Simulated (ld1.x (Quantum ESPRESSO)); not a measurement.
**A TM potential for Bi, from input to tests**

Aim: build the potential from the settings below, then test how well it stands in for the atom: other configurations, scattering, ghost states and the plane-wave cutoff that it needs.

The numbers are computed with ld1.x (Quantum ESPRESSO) 7.5 (PBEsol, scalar-relativistic, spin-unpolarised reference atom).

### 1 Settings

Typed settings, in words:

```json
{"element": "bismuth (Bi, Z = 83)", "type": "norm-conserving Troullier–Martins (Kleinman–Bylander form)", "frozen core": "[Xe] 4f14", "valence charge": "15", "reference configuration": "5d10 6s1.75 6p3.25", "partial waves": "6s (bound): rc 1.55 bohr; 6p (bound): rc 2.00 bohr; 5f channel at 0.05 Ry: rc 2.15 bohr; 5d (bound): rc 1.80 bohr", "local potential": "the d channel", "core correction": "Bessel-smoothed model core, default radius (core density twice the valence density)"}
```

The nodes and maxima of the atom's own shells, from an earlier all-electron run, set the scale for the radii.

All-electron outer shells of the reference configuration (PBEsol, scalar-relativistic, ld1.x):

```json
{"shell": "4f", "level (eV)": "-153.09", "outermost node (bohr)": "–", "outermost maximum (bohr)": "0.34"}
{"shell": "5p", "level (eV)": "-96.27", "outermost node (bohr)": "0.48", "outermost maximum (bohr)": "0.86"}
{"shell": "5d", "level (eV)": "-27.48", "outermost node (bohr)": "0.51", "outermost maximum (bohr)": "1.03"}
{"shell": "6s", "level (eV)": "-14.80", "outermost node (bohr)": "0.98", "outermost maximum (bohr)": "1.86"}
{"shell": "6p", "level (eV)": "-4.77", "outermost node (bohr)": "1.14", "outermost maximum (bohr)": "2.44"}
```

### 2 The generation run

Bi.in reads:

```
 &input
   title='Bi', zed=83., rel=1, dft='PBESOL', iswitch=3,
   config='[Xe] 4f14 5d10 5f-2 6s1.75 6p3.25',
   nld=4, rlderiv=2.35, eminld=-4.0, emaxld=5.0, deld=0.02
 /
 &inputp
   pseudotype=2, tm=.true., lloc=2,
   nlcc=.true., new_core_ps=.true.,
   file_pseudopw='Bi.UPF', file_wfcaegen='ae.wfc', file_wfcncgen='nc.wfc', file_beta='beta', file_chi='chi'
 /
4
6S  1  0   1.75   0.00  1.55  1.55  0.0
6P  2  1   3.25   0.00  2.00  2.00  0.0
5F  4  3  -2.00   0.05  2.15  2.15  0.0
5D  3  2  10.00   0.00  1.80  1.80  0.0
 &test
   configts(1)='5d10 6s1.75 6p3.25'
 /
```

Started as:

```sh
$ ld1.x < Bi.in > Bi.out
```

What the program wrote to Bi.out (without the banner and most projector matrices):

```text
     Program LD1 v.7.5
     --------------------------- All-electron run ----------------------------

     Bi
     scalar relativistic calculation

     atomic number is 83.00
     dft =PBESOL   lsd =0 sic =0 latt =0  beta=0.20 tr2=1.0E-14
     Exchange-correlation= PBESOL
                           (   1   4  10   8   0   0   0)
     mesh =1283 r(mesh) = 100.09897 a.u. xmin = -7.00 dx = 0.01250
     1 Ry =  13.60569312 eV, c = 137.03599908

     n l     nl                  e(Ry)          e(Ha)          e(eV)
     1 0     1S 1( 2.00)     -6663.2661     -3331.6330    -90658.3532
     2 0     2S 1( 2.00)     -1197.2446      -598.6223    -16289.3420
     2 1     2P 1( 6.00)     -1024.0262      -512.0131    -13932.5866
     3 0     3S 1( 2.00)      -289.0119      -144.5059     -3932.2072
     3 1     3P 1( 6.00)      -239.5415      -119.7708     -3259.1285
     4 0     4S 1( 2.00)       -66.3345       -33.1673      -902.5274
     4 1     4P 1( 6.00)       -50.1290       -25.0645      -682.0403
     3 2     3D 1(10.00)      -189.9036       -94.9518     -2583.7697
     5 0     5S 1( 2.00)       -11.6315        -5.8158      -158.2551
     5 1     5P 1( 6.00)        -7.0757        -3.5378       -96.2692
     4 2     4D 1(10.00)       -31.6281       -15.8140      -430.3221
     4 3     4F 1(14.00)       -11.2516        -5.6258      -153.0854
     5 2     5D 1(10.00)        -2.0194        -1.0097       -27.4757
     6 0     6S 1( 1.75)        -1.0879        -0.5439       -14.8010
     6 1     6P 1( 3.25)        -0.3507        -0.1754        -4.7716

     final scf error:  8.7E-15 reached in  27 iterations

     Etot =  -43049.958833 Ry,  -21524.979416 Ha, -585724.528833 eV

     Ekin =   48846.744822 Ry,   24423.372411 Ha,  664593.820106 eV
     Encl = -107640.181009 Ry,  -53820.090504 Ha,-1464519.270510 eV
     Eh   =   16521.167336 Ry,    8260.583668 Ha,  224781.932805 eV
     Exc  =    -777.689982 Ry,    -388.844991 Ha,  -10581.011234 eV

     normalization and overlap integrals

     s(1S/1S) =  1.000000  <r> =   0.0158  <r2> =    0.0003  r(max) =   0.0096
     s(2S/2S) =  1.000000  <r> =   0.0665  <r2> =    0.0052  r(max) =   0.0561
     s(2P/2P) =  1.000000  <r> =   0.0606  <r2> =    0.0045  r(max) =   0.0471
     s(3S/3S) =  1.000000  <r> =   0.1716  <r2> =    0.0337  r(max) =   0.1582
     s(3P/3P) =  1.000000  <r> =   0.1738  <r2> =    0.0350  r(max) =   0.1582
     s(4S/4S) =  1.000000  <r> =   0.3771  <r2> =    0.1604  r(max) =   0.3565
     s(4P/4P) =  1.000000  <r> =   0.4027  <r2> =    0.1842  r(max) =   0.3748
     s(3D/3D) =  1.000000  <r> =   0.1575  <r2> =    0.0290  r(max) =   0.1295
     s(5S/5S) =  1.000000  <r> =   0.8305  <r2> =    0.7725  r(max) =   0.7739
     s(5P/5P) =  1.000000  <r> =   0.9479  <r2> =    1.0126  r(max) =   0.8553
     s(4D/4D) =  1.000000  <r> =   0.4226  <r2> =    0.2060  r(max) =   0.3795
     s(4F/4F) =  1.000000  <r> =   0.4411  <r2> =    0.2322  r(max) =   0.3434
     s(5D/5D) =  1.000000  <r> =   1.2339  <r2> =    1.7635  r(max) =   1.0316
     s(6S/6S) =  1.000000  <r> =   2.1638  <r2> =    5.3014  r(max) =   1.8564
     s(6P/6P) =  1.000000  <r> =   3.0193  <r2> =   10.5540  r(max) =   2.4441

     ------------------------ End of All-electron run ------------------------

     --------------------- Generating NC pseudopotential ---------------------

      Generating local pot.: lloc=2, matching radius rcloc =   1.8000

      Computing core charge for nlcc:

       r > 0.86 : true rho core
      Core charge pseudized with two Bessel functions
      Integrated core pseudo-charge :  21.21

      Wfc   6S  rcut= 1.539  Using Troullier-Martins method

      Wfc   6P  rcut= 1.976  Using Troullier-Martins method

      Wfc   5F  rcut= 2.130  Using Troullier-Martins method

     ------------------- End of pseudopotential generation -------------------

     [... the all-electron block is printed once more ...]


     Computing logarithmic derivative in   2.33948
     Computing logarithmic derivative in   2.33948
     Computing the partial wave expansion
     R is outside the sphere for l=    0 j= 0.00
     R is outside the sphere for l=    1 j= 0.00
       no projector for channel:   2
     R is outside the sphere for l=    3 j= 0.00

     ---------------------- Testing the pseudopotential ----------------------

     Bi
     scalar relativistic calculation

     atomic number is 83.00   valence charge is 15.00
     dft =PBESOL   lsd =0 sic =0 latt =0  beta=0.20 tr2=1.0E-14
     mesh =1283 r(mesh) = 100.09897 xmin = -7.00 dx = 0.01250

     n l     nl             e AE (Ry)        e PS (Ry)    De AE-PS (Ry)
     3 2     5D   1(10.00)       -2.01943       -2.01943        0.00001
     1 0     6S   1( 1.75)       -1.08785       -1.08785       -0.00001
     2 1     6P   1( 3.25)       -0.35070       -0.35070       -0.00000

     eps = 1.9E-15  iter = 24

     Etot =  -43049.958833 Ry,  -21524.979416 Ha, -585724.528833 eV
     Etotps =  -201.365790 Ry,    -100.682895 Ha,   -2739.721150 eV

     Ekin =      79.832049 Ry,      39.916024 Ha,    1086.170359 eV
     Encl =    -326.562310 Ry,    -163.281155 Ha,   -4443.106576 eV
     Ehrt =     122.649580 Ry,      61.324790 Ha,    1668.732547 eV
     Ecxc =     -81.324799 Ry,     -40.662399 Ha,   -1106.480253 eV
     (Ecc =     -58.429519 Ry,     -29.214759 Ha,    -794.974099 eV)
     Epseu=       4.039689 Ry,       2.019845 Ha,      54.962773 eV

     ---------------------- End of pseudopotential test ----------------------
```

Wall time 2.9 s (1 thread, shared host). This counts the later configuration tests of the new file too.

Partial waves on a coarse radial grid (AE all-electron, PS pseudo):

```tsv
r (bohr)	6s AE	6s PS
0.108	-0.1634	0.0589
0.215	0.1019	0.1122
0.322	0.2501	0.1561
0.430	-0.0070	0.1882
0.538	-0.2831	0.2088
0.645	-0.4001	0.2216
0.752	-0.3608	0.2332
0.860	-0.2181	0.2511
0.968	-0.0289	0.2825
1.075	0.1644	0.3339
1.182	0.3402	0.4093
1.290	0.4888	0.5057
1.398	0.6047	0.6062
1.505	0.6887	0.6887
1.612	0.7450	0.7450
1.720	0.7782	0.7782
1.828	0.7916	0.7916
1.935	0.7896	0.7896
2.042	0.7757	0.7757
2.150	0.7527	0.7527
2.258	0.7230	0.7230
2.365	0.6892	0.6892
2.472	0.6525	0.6525
2.580	0.6139	0.6139
2.688	0.5747	0.5747
2.795	0.5360	0.5360
```

(Part 1 of 2 ends here.)
